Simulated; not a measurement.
# Cu3H: what a guessed cell relaxes into, part 3 of 3

The task: take a trial cell of Cu3H to zero force and stress.

DFT PBE, scalar-relativistic, plane waves, PAW.

**4. Full relaxation**

The end of the coarse run is made exact in the group found at a tolerance of 0.06 Å and reduced to its primitive cell.

The input, input.yaml:

```yaml
crystal:
  lattice:
    - [4.4592342866, 0.0, 0.0]
    - [0.0, 4.4592342866, 0.0]
    - [0.0, 0.0, 4.4592342866]
  atoms:
    - { symbol: Cu, position: [0.25, 0.0, 0.5] }
    - { symbol: Cu, position: [0.5, 0.75, 0.0] }
    - { symbol: Cu, position: [0.75, 0.0, 0.5] }
    - { symbol: Cu, position: [0.5, 0.25, 0.0] }
    - { symbol: Cu, position: [0.0, 0.5, 0.75] }
    - { symbol: Cu, position: [0.0, 0.5, 0.25] }
    - { symbol: H, position: [0.0, 0.0, 0.0] }
    - { symbol: H, position: [0.5, 0.5, 0.5] }
basis:
  ecutwfc: 420
kpoints:
  mp_grid: { grid: [8, 8, 8] }
hamiltonian:
  xc: pbe
scf:
  occupations: { method: gaussian, width: 0.1 }
output:
  forces: true
  stress: true
  eigenvalues: true
relax:
  adjacent_minimum: "off"
  f_tol: 0.01
  max_steps: 80
  cell: { stress_tol: 0.05 }
```

Command:

```
dft run input.yaml --threads 1 --pin off --max-ram 2048MiB --backend cpu --events-out ev --progress --plain --runs-dir out
```

What it wrote:

```text
Warning: RAYON_NUM_THREADS=1 ignored (pool sized by the plan → 1); use --threads N
Engine: dft, aarch64-unknown-linux-gnu
Pseudopotentials: kind: paw
Pseudopotential: Cu, paw, valence charge 19, recommended cutoff 420 eV (normal), Cu.paw
Pseudopotential: H, paw, valence charge 1, recommended cutoff 420 eV (normal), H.paw
Functional definition: PBE
  parameter kappa = 0.804
  parameter beta = 0.06672455060314922
  exchange = pbe_x(kappa = kappa, mu = beta*pi^2/3)
  correlation = pbe_c(beta = beta)
Crystal: 8 atoms, lattice volume = 88.671 Å³
Basis set: ecut = 420 eV, 1743 PW (Γ), exchange–correlation on 60×60×60 points (8 copies of the dense FFT grid, shifted against one another)
Bands: 70, of which v1, the nominal top of the filled ones, is band 58 counted from 1 (57 counted from 0)
Symmetry: 48 space group operations
Space group: Pm-3n (ITA 223), of the structure as read, at distance tolerance 4.5e-5 Å
k-points: 35 of 512
Non-local potential: Cu, projectors of the file, l = 0: 3, l = 1: 2, l = 2: 3, l = 3: 1
Non-local potential: H, projectors of the file, l = 0: 2, l = 1: 1
PAW form: soft (Blöchl's): semilocal exchange-correlation on the pseudo side does not see the compensation charge
PAW one-centre angular grid: Cu, 590 points (default); XC on 64 Gauss nodes
PAW one-centre angular grid: H, 110 points (default); XC on 64 Gauss nodes
Initial density: superposition of atomic densities (neutral atoms: chi_scale 0, normalization atom), corrected by the library's trained network
Initial wavefunctions: pseudopotential atomic-orbital guess
Functional: x = pbe(κ = 0.804, μ = 0.2195149727645171), c = pbe(β = 0.06672455060314922)
SCF iter   1: F=—  HF=-39777.502689 eV  |F-HF|=—  |Δ(HF+E_count)|=         —  Δρ=2.57e-3  dr2=3.82e-3  ethr=1.77e-3  ⟨swp⟩=5.3  Hψ=8079  notcnv=0  defer=71
preconditioner: auto → Kerker (q_TF=auto, 2.853 Å⁻¹)  [metal: Δε(μ)=0.011 eV  Ē_g=8.695 eV  σ=0.100 eV  W_gap=0.06  n_scr=32 (ndim 8)  ℏωp=32.5 eV  f_vac=0.000  D(μ)=3.27/eV (n_scr^D=26)]
SCF iter   2: F=—  HF=-39777.503173 eV  |F-HF|=—  |Δ(HF+E_count)|=   4.84e-4  Δρ=9.37e-4  dr2=5.62e-4  ethr=3.29e-6  ⟨swp⟩=2.2  Hψ=4479  notcnv=0  defer=73
SCF iter   3: F=—  HF=-39777.503356 eV  |F-HF|=—  |Δ(HF+E_count)|=   1.84e-4  Δρ=5.80e-4  dr2=2.60e-4  ethr=4.85e-7  ⟨swp⟩=2.0  Hψ=3618  notcnv=0  defer=73
SCF iter   4: F=—  HF=-39777.503332 eV  |F-HF|=—  |Δ(HF+E_count)|=   2.43e-5  Δρ=1.44e-4  dr2=1.70e-5  ethr=2.24e-7  ⟨swp⟩=2.0  Hψ=2996  notcnv=0  defer=73
SCF iter   5: F=—  HF=-39777.503244 eV  |F-HF|=—  |Δ(HF+E_count)|=   8.81e-5  Δρ=3.79e-5  dr2=9.08e-7  ethr=1.46e-8  ⟨swp⟩=2.0  Hψ=3388  notcnv=0  defer=73
SCF iter   6: F=—  HF=-39777.503245 eV  |F-HF|=—  |Δ(HF+E_count)|=   9.66e-7  Δρ=1.28e-5  dr2=1.10e-7  ethr=7.83e-10  ⟨swp⟩=2.0  Hψ=3399  notcnv=0  defer=73
SCF iter   7: F=-39777.503245 eV  HF=-39777.503245 eV  |F-HF|=8.37e-10  |Δ(HF+E_count)|=   7.68e-8  Δρ=4.20e-6  dr2=7.20e-9  ethr=8.62e-11  ⟨swp⟩=8.3  Hψ=10383  notcnv=0
SCF 1 converged in 7 iterations: F = -39777.503245 eV  dr2 = 7.20e-9
relax step   1: F+E_penalty+E_count = -39777.50324508 eV  Δ(F+E_penalty+E_count) = +0.000e0 eV  max|allowed force component| = 3.730e-17 eV/Å  Δτ_max = 0.0000 Å  P = +0.079 GPa  Ω = 88.671 Å³  (7 SCF iters, dr2 threshold 1.00e-7 eV, accepted)
Crystal: 8 atoms, lattice volume = 88.709 Å³
Initial density: handed on by an earlier stage of this run
Initial wavefunctions: those handed on with the density
iter 1 solved again at ethr=9.82e-9 eV; its pass at ethr=3.10e-3 eV (dr2=1.14e-5 eV) is discarded
SCF iter   1: F=—  HF=-39777.503333 eV  |F-HF|=—  |Δ(HF+E_count)|=         —  Δρ=1.35e-4  dr2=1.09e-5  ethr=9.82e-9  ⟨swp⟩=2.6  Hψ=8680  notcnv=0
preconditioner: auto → Kerker (q_TF=auto, 2.853 Å⁻¹)  [metal: Δε(μ)=0.010 eV  Ē_g=8.708 eV  σ=0.100 eV  W_gap=0.06  n_scr=32 (ndim 8)  ℏωp=32.5 eV  f_vac=0.000  D(μ)=3.25/eV (n_scr^D=26)]
SCF iter   2: F=—  HF=-39777.503229 eV  |F-HF|=—  |Δ(HF+E_count)|=   1.04e-4  Δρ=2.86e-5  dr2=7.51e-7  ethr=9.38e-9  ⟨swp⟩=2.2  Hψ=3262  notcnv=0
SCF iter   3: F=—  HF=-39777.503228 eV  |F-HF|=—  |Δ(HF+E_count)|=   2.74e-7  Δρ=1.94e-5  dr2=3.41e-7  ethr=6.48e-10  ⟨swp⟩=2.6  Hψ=3629  notcnv=0
SCF iter   4: F=—  HF=-39777.503228 eV  |F-HF|=—  |Δ(HF+E_count)|=   4.90e-8  Δρ=4.60e-6  dr2=1.15e-8  ethr=2.94e-10  ⟨swp⟩=2.1  Hψ=3226  notcnv=0
iter 5 did not close the SCF: its close was put off for the readings that it lacked (scf_convergence_deferred on its scf_iter line)
SCF iter   5: F=-39777.503228 eV  HF=-39777.503228 eV  |F-HF|=1.46e-11  |Δ(HF+E_count)|=   1.40e-8  Δρ=7.54e-7  dr2=5.11e-10  ethr=9.94e-12  ⟨swp⟩=2.1  Hψ=4389  notcnv=0
SCF iter   6: F=-39777.503228 eV  HF=-39777.503228 eV  |F-HF|=2.18e-11  |Δ(HF+E_count)|=  1.24e-10  Δρ=2.38e-7  dr2=4.17e-11  ethr=1.00e-12  ⟨swp⟩=1.3  Hψ=5131  notcnv=0
SCF 2 converged in 6 iterations: F = -39777.503228 eV  dr2 = 4.17e-11
relax step   2: F+E_penalty+E_count = -39777.50322844 eV  Δ(F+E_penalty+E_count) = +1.664e-5 eV  max|allowed force component| = 8.963e-17 eV/Å  Δτ_max = 0.0000 Å  P = +0.033 GPa  Ω = 88.709 Å³  energy of the carried Pulay correction = -3.008e-5 eV  (6 SCF iters, dr2 threshold 1.57e-8 eV, accepted)
Initial wavefunctions: pseudopotential atomic-orbital guess (no wavefunctions were taken with the density)
iter 1 solved again at ethr=1.26e-8 eV; its pass at ethr=3.10e-3 eV (dr2=1.46e-5 eV) is discarded
SCF iter   1: F=—  HF=-39777.503395 eV  |F-HF|=—  |Δ(HF+E_count)|=         —  Δρ=2.86e-6  dr2=1.93e-9  ethr=1.26e-8  ⟨swp⟩=3.0  Hψ=14762  notcnv=0
preconditioner: auto → Kerker (q_TF=auto, 2.853 Å⁻¹)  [metal: Δε(μ)=0.011 eV  Ē_g=8.707 eV  σ=0.100 eV  W_gap=0.06  n_scr=32 (ndim 8)  ℏωp=32.5 eV  f_vac=0.000  D(μ)=3.26/eV (n_scr^D=26)]
SCF iter   2: F=—  HF=-39777.503292 eV  |F-HF|=—  |Δ(HF+E_count)|=   1.02e-4  Δρ=1.51e-6  dr2=4.35e-10  ethr=1.67e-12  ⟨swp⟩=3.0  Hψ=6225  notcnv=0
SCF iter   3: F=—  HF=-39777.503292 eV  |F-HF|=—  |Δ(HF+E_count)|=  4.44e-10  Δρ=7.47e-7  dr2=3.26e-10  ethr=1.00e-12  ⟨swp⟩=2.0  Hψ=3599  notcnv=0
iter 4 did not close the SCF: its close was put off for the readings that it lacked (scf_convergence_deferred on its scf_iter line)
SCF iter   4: F=-39777.503292 eV  HF=-39777.503292 eV  |F-HF|=7.28e-12  |Δ(HF+E_count)|=  2.18e-11  Δρ=2.38e-7  dr2=2.42e-11  ethr=1.00e-12  ⟨swp⟩=1.0  Hψ=2450  notcnv=0
iter 5 did not close the SCF: its close was put off for the readings that it lacked (scf_convergence_deferred on its scf_iter line)
SCF iter   5: F=-39777.503292 eV  HF=-39777.503292 eV  |F-HF|=7.28e-12  |Δ(HF+E_count)|=  1.46e-11  Δρ=5.35e-8  dr2=1.28e-12  ethr=1.00e-12  ⟨swp⟩=1.0  Hψ=2450  notcnv=0
iter 6 did not close the SCF: its close was put off for the readings that it lacked (scf_convergence_deferred on its scf_iter line)
SCF iter   6: F=-39777.503292 eV  HF=-39777.503292 eV  |F-HF|=1.46e-11  |Δ(HF+E_count)|=  1.46e-11  Δρ=4.03e-8  dr2=5.57e-13  ethr=1.00e-12  ⟨swp⟩=1.0  Hψ=2450  notcnv=0
iter 7 did not close the SCF: its close was put off for the readings that it lacked (scf_convergence_deferred on its scf_iter line)
SCF iter   7: F=-39777.503292 eV  HF=-39777.503292 eV  |F-HF|=1.46e-11  |Δ(HF+E_count)|=    0.00e0  Δρ=1.07e-8  dr2=4.07e-14  ethr=1.00e-12  ⟨swp⟩=1.0  Hψ=2450  notcnv=0
SCF iter   8: F=-39777.503292 eV  HF=-39777.503292 eV  |F-HF|=7.28e-12  |Δ(HF+E_count)|=    0.00e0  Δρ=2.20e-9  dr2=2.11e-15  ethr=1.00e-12  ⟨swp⟩=1.3  Hψ=5198  notcnv=0
SCF 3 converged in 8 iterations: F = -39777.503292 eV  dr2 = 2.11e-15
relax step   3: F+E_penalty+E_count = -39777.50329242 eV  Δ(F+E_penalty+E_count) = -6.398e-5 eV  max|allowed force component| = 6.823e-17 eV/Å  Δτ_max = 0.0000 Å  P = +0.031 GPa  Ω = 88.709 Å³  stress off target by 3.15e-2 GPa  SCF on the basis re-selected at this cell (its energy is not comparable with the rows above)  (8 SCF iters)
basis re-selected at this cell: Δ(F+E_penalty+E_count) = -6.398e-5 eV, ΔP = -0.001 GPa vs the last step (what re-selecting the basis moved, of the pressure what is left beyond the Pulay correction that the steps carried, after the strain that the cell walked since its last selection, with what the two solves' SCF thresholds leave and, on support functions, any second-order correction that the steps lacked; it is no measure of the basis error at this ecutwfc). This SCF's stress stands 3.15e-2 GPa from its target on what of the cell is left free (relax.cell.stress_tol is 5.00e-2 GPa) and its largest allowed force component is 6.82e-17 eV/Å (relax.f_tol is 1.00e-2 eV/Å): within both
SCF converged after 8 iterations
Free energy (F): -39777.503292 eV
Harris-Foulkes:  -39777.503292 eV  (|F-HF|=7.28e-12)
Internal energy: -39777.487016 eV  (E = F + TS)
E sigma→0 (E₀):  -39777.495154 eV
Entropy (-TS):   -0.016276 eV (-2.035 meV/atom)
Fermi energy:    13.072812 eV
--- Per-component energies (eV) ---
  E_band       = -2533.281622
  E_kinetic    = 1819.774618
  E_local      = -27662.287840  (includes V_loc(G=0)·N_el)
  E_nonlocal   = 2359.159639
  E_hartree    = 12198.916218
  E_xc         = -548.535916
  E_vxc        = -707.666668  (∫ρ·V_xc dr)
  E_paw        = -9993.248974  (= ΣΔE_a)
  E_vpaw       = -2740.093729  (= ΣTr[D̂ρ^β])
  E_aug_tail   = -0.000083  (compensation charges beyond the density's cutoff)
  E_ewald      = -17951.264677
  E_smearing   = -0.016276  (= −TS)
  E_closure    = 0.000000  (closes the sum)
  Σ components = -39777.503292   (vs F -39777.503292, Δ=0.00e0)
--- Forces (eV/Å), atoms counted from 1 ---
  atom   1  Cu    -0.00000000     0.00000000    -0.00000000
  atom   2  Cu     0.00000000    -0.00000000    -0.00000000
  atom   3  Cu     0.00000000    -0.00000000    -0.00000000
  atom   4  Cu    -0.00000000     0.00000000     0.00000000
  atom   5  Cu    -0.00000000    -0.00000000     0.00000000
  atom   6  Cu     0.00000000     0.00000000     0.00000000
  atom   7  H      0.00000000     0.00000000     0.00000000
  atom   8  H     -0.00000000     0.00000000     0.00000000
  max |Σ_I F_I| component: 3.24e-17 eV/Å
--- Stress (GPa, compression-positive) ---
        0.031482      -0.000000      -0.000000
       -0.000000       0.031482      -0.000000
       -0.000000      -0.000000       0.031482
  P = ⅓ Tr σ = 0.0315 GPa (0.315 kbar)
--- Band table (eV; the first three rows and the last of 35) ---
  k-point 0: bands = ["-99.2741", "-99.2689", "-99.2689", "-99.2408", "-99.2408", "-99.2408", "-56.8814", "-56.8814", "-56.8675", "-56.6255", "-56.6255", "-56.6255", "-56.6098", "-56.6098", "-56.6098", "-56.5772", "-56.5772", "-56.5772", "-56.5734", "-56.5734", "-56.5734", "-56.5645", "-56.5645", "-56.5645", "3.9492", "7.8877", "8.4057", "8.4057", "8.9623", "9.0116", "9.0116", "9.0116", "9.7289", "9.7289", "9.7289", "9.9325", "10.2857", "10.2857", "10.2870", "10.2870", "10.2870", "10.6035", "10.6035", "10.6035", "11.1753", "11.1753", "11.1753", "11.4293", "11.4293", "11.5403", "11.5403", "11.5403", "11.5476", "11.5476", "11.5476", "12.7994", "13.5862", "13.5862", "13.9253", "13.9253", "13.9253", "14.9093", "20.0954", "20.0954", "21.1344", "21.1344", "21.1344", "21.9343", "21.9343", "21.9343"]
  k-point 1: bands = ["-99.2736", "-99.2691", "-99.2681", "-99.2419", "-99.2408", "-99.2408", "-56.8811", "-56.8768", "-56.8629", "-56.6351", "-56.6255", "-56.6255", "-56.6095", "-56.6095", "-56.6086", "-56.5786", "-56.5786", "-56.5785", "-56.5731", "-56.5720", "-56.5720", "-56.5650", "-56.5650", "-56.5648", "4.0692", "7.7940", "8.3354", "8.4702", "8.9733", "9.0345", "9.0345", "9.1040", "9.6388", "9.7583", "9.7583", "9.9518", "10.1407", "10.1407", "10.1556", "10.2846", "10.3540", "10.5433", "10.7201", "10.7201", "11.1554", "11.1711", "11.1711", "11.3762", "11.3925", "11.5347", "11.5347", "11.5627", "11.5627", "11.5677", "11.5845", "12.3715", "13.0805", "13.6168", "13.9843", "13.9843", "14.8493", "15.2242", "19.3974", "19.7604", "19.9322", "19.9322", "21.2682", "22.3290", "22.4368", "22.4368"]
  k-point 2: bands = ["-99.2726", "-99.2695", "-99.2655", "-99.2451", "-99.2408", "-99.2408", "-56.8802", "-56.8747", "-56.8391", "-56.6624", "-56.6254", "-56.6254", "-56.6086", "-56.6086", "-56.6050", "-56.5820", "-56.5802", "-56.5802", "-56.5721", "-56.5702", "-56.5702", "-56.5660", "-56.5660", "-56.5658", "4.4246", "7.3865", "8.2251", "8.5462", "9.0950", "9.0950", "9.1049", "9.2804", "9.4887", "9.7961", "9.7961", "9.9490", "9.9935", "9.9935", "10.0063", "10.2714", "10.4570", "10.4731", "10.7554", "10.7554", "11.0891", "11.1749", "11.1749", "11.2941", "11.3262", "11.5288", "11.5288", "11.6089", "11.6293", "11.6509", "11.6509", "11.6896", "13.0336", "13.6011", "14.1539", "14.1539", "14.8177", "16.4501", "18.5897", "18.5897", "18.8742", "19.4683", "21.6624", "21.7472", "22.7477", "22.7477"]
  k-point 34: bands = ["-99.2557", "-99.2557", "-99.2557", "-99.2557", "-99.2557", "-99.2557", "-56.7519", "-56.7519", "-56.7519", "-56.7519", "-56.7519", "-56.7519", "-56.5994", "-56.5994", "-56.5809", "-56.5809", "-56.5809", "-56.5809", "-56.5809", "-56.5809", "-56.5722", "-56.5722", "-56.5722", "-56.5722", "7.6480", "7.6480", "8.9489", "8.9489", "8.9489", "8.9489", "8.9489", "8.9489", "9.9617", "9.9617", "9.9617", "9.9617", "9.9617", "9.9617", "10.3343", "10.3343", "10.3343", "10.3343", "10.3343", "10.3343", "10.4405", "10.4405", "10.4405", "10.4405", "11.2284", "11.2284", "11.2284", "11.2284", "11.2284", "11.2284", "11.9655", "11.9655", "12.5454", "12.5454", "12.5454", "12.5454", "12.5454", "12.5454", "20.3543", "20.3543", "26.2615", "26.2615", "26.2615", "26.2615", "26.7846", "26.7846"]
--- Relaxed structure (2 steps of the walk, 2 accepted, 1 SCFs on fresh bases) ---
  F+E_penalty+E_count = -39777.50329242 eV   max|allowed force component| = 6.823e-17 eV/Å   (the final SCF, on the basis selected at the relaxed cell)
  cell:  # Å, volume = 88.7094 Å³
    - [4.459879586572324, 6.419766481290787e-35, 0.0]
    - [6.419766481290787e-35, 4.459879586572324, -5.015442563508427e-37]
    - [0.0, -5.015442563508427e-37, 4.459879586572324]
  atoms:
    - { symbol: Cu, position: [0.25, -9.461806187735603e-36, 0.5] }
    - { symbol: Cu, position: [0.5, 0.7499999999999999, 6.888982216924879e-37] }
    - { symbol: Cu, position: [0.7499999999999999, -2.745751483602917e-35, 0.5] }
    - { symbol: Cu, position: [0.5, 0.25, 5.750191279025054e-36] }
    - { symbol: Cu, position: [-7.120958148719289e-35, 0.5, 0.7499999999999999] }
    - { symbol: Cu, position: [-7.109710830814106e-35, 0.5, 0.25] }
    - { symbol: H, position: [1.8567915946719778e-34, 1.213304419021668e-35, 2.5657943971199817e-35] }
    - { symbol: H, position: [0.5, 0.5, 0.5] }
```

It took 37 s on 1 thread of Arm Neoverse V2, shared host; peak memory 0.44 GiB.

Relaxation path:

```csv
step,energy from step 1 (eV/cell),largest force component (eV/Å),pressure (GPa),volume (Å³)
1,0.0000,0.0000,0.08,88.67
2,0.0000,0.0000,0.03,88.71
3,0.0000,0.0000,0.03,88.71
```

Step 1 is the start. Step 3 repeats the geometry before it on a plane-wave basis chosen anew for that cell, so its energy need not be comparable with the rows above.

|  | before | after | change |
| --- | --- | --- | --- |
| a (Å) | 4.459 | 4.460 | 0.0 % |
| b (Å) | 4.459 | 4.460 | 0.0 % |
| c (Å) | 4.459 | 4.460 | 0.0 % |
| volume (Å³/atom) | 11.08 | 11.09 | 0.0 % |
| shortest distance (Å) | 2.230 | 2.230 | 0.0 % |
| space group (0.01 Å) | Pm-3n | Pm-3n | same |

Forces and stress were held to the start's 48 operations: a distortion of lower symmetry was not tested.

**5. Changing settings: mp_grid.grid [4, 4, 4], lower_state_search off**

The input, input.yaml:

```yaml
crystal:
  lattice:
    - [4.4598795866, 0.0, 0.0]
    - [0.0, 4.4598795866, 0.0]
    - [0.0, 0.0, 4.4598795866]
  atoms:
    - { symbol: Cu, position: [0.25, 0.0, 0.5] }
    - { symbol: Cu, position: [0.5, 0.75, 0.0] }
    - { symbol: Cu, position: [0.75, 0.0, 0.5] }
    - { symbol: Cu, position: [0.5, 0.25, 0.0] }
    - { symbol: Cu, position: [0.0, 0.5, 0.75] }
    - { symbol: Cu, position: [0.0, 0.5, 0.25] }
    - { symbol: H, position: [0.0, 0.0, 0.0] }
    - { symbol: H, position: [0.5, 0.5, 0.5] }
basis:
  ecutwfc: 420
kpoints:
  mp_grid: { grid: [4, 4, 4] }
hamiltonian:
  xc: pbe
scf:
  occupations: { method: gaussian, width: 0.1 }
  lower_state_search: "off"
output:
  forces: true
  eigenvalues: true
  stress: true
```

Command:

```
dft run input.yaml --threads 1 --pin off --max-ram 2048MiB --backend cpu --events-out ev --progress --plain --runs-dir out
```

What it wrote (excerpt; [...] marks lines left out):

```text
Warning: RAYON_NUM_THREADS=1 ignored (pool sized by the plan → 1); use --threads N
[...]
Pseudopotentials: kind: paw
Pseudopotential: Cu, paw, valence charge 19, recommended cutoff 420 eV (normal), Cu.paw
Pseudopotential: H, paw, valence charge 1, recommended cutoff 420 eV (normal), H.paw
Functional definition: PBE
[...]
Crystal: 8 atoms, lattice volume = 88.709 Å³
[...]
  atom   5  Cu     0.00000000    -0.00000000     0.00000000
  atom   6  Cu     0.00000000     0.00000000    -0.00000000
  atom   7  H      0.00000000     0.00000000    -0.00000000
  atom   8  H      0.00000000     0.00000000     0.00000000
[...]
--- Stress (GPa, compression-positive) ---
       -0.046403       0.000000       0.000000
        0.000000      -0.046403       0.000000
       -0.000000       0.000000      -0.046403
  P = ⅓ Tr σ = -0.0464 GPa (-0.464 kbar)
--- Band table (eV; the first three rows and the last of 10) ---
[...]
```

Wall time 3.3 s (1 thread of Arm Neoverse V2, shared host); peak memory 0.34 GiB.

| run | ending | energy change | pressure (GPa) | gap (eV) | force (eV/Å) | cycles | time |
| --- | --- | --- | --- | --- | --- | --- | --- |
| step 4 | converged | 0 | 0.0 | 0.00 | 0.00 | - | 37 s |
| variant | converged | -9.1 meV/atom | 0.0 | 0.00 | 0.00 | 7 | 3.3 s |

Changing the k-point mesh and search for lower states moves the energy by -9.1 meV/atom.

**6. What came out**

The summary covers parts 1 to 3. Changes of volume or cell count from the first structure of part 1.

```
                                                              quantity                                                                      value
                                symmetry at the end (tolerance 0.05 Å)                                                space group Pm-3n (No. 223)
                                                     conventional cell  a = 4.460 Å, b = 4.460 Å, c = 4.460 Å, α = 90.00°, β = 90.00°, γ = 90.00°
                                                                volume                                                              11.09 Å³/atom
energy over the elements (uncorrected; H, N, O, F and Cl as molecules)                                                              +0.66 eV/atom
                                                       gap on the mesh                                                               none (metal)
```

**Reading.** The space group Pm-3n (No. 223) is kept, and the volume per atom shrinks by 6.8 % from the first guess. With a positive formation energy it can't be a ground state. No finished test with a distortion of lower symmetry is shown, so the end may be a saddle point.
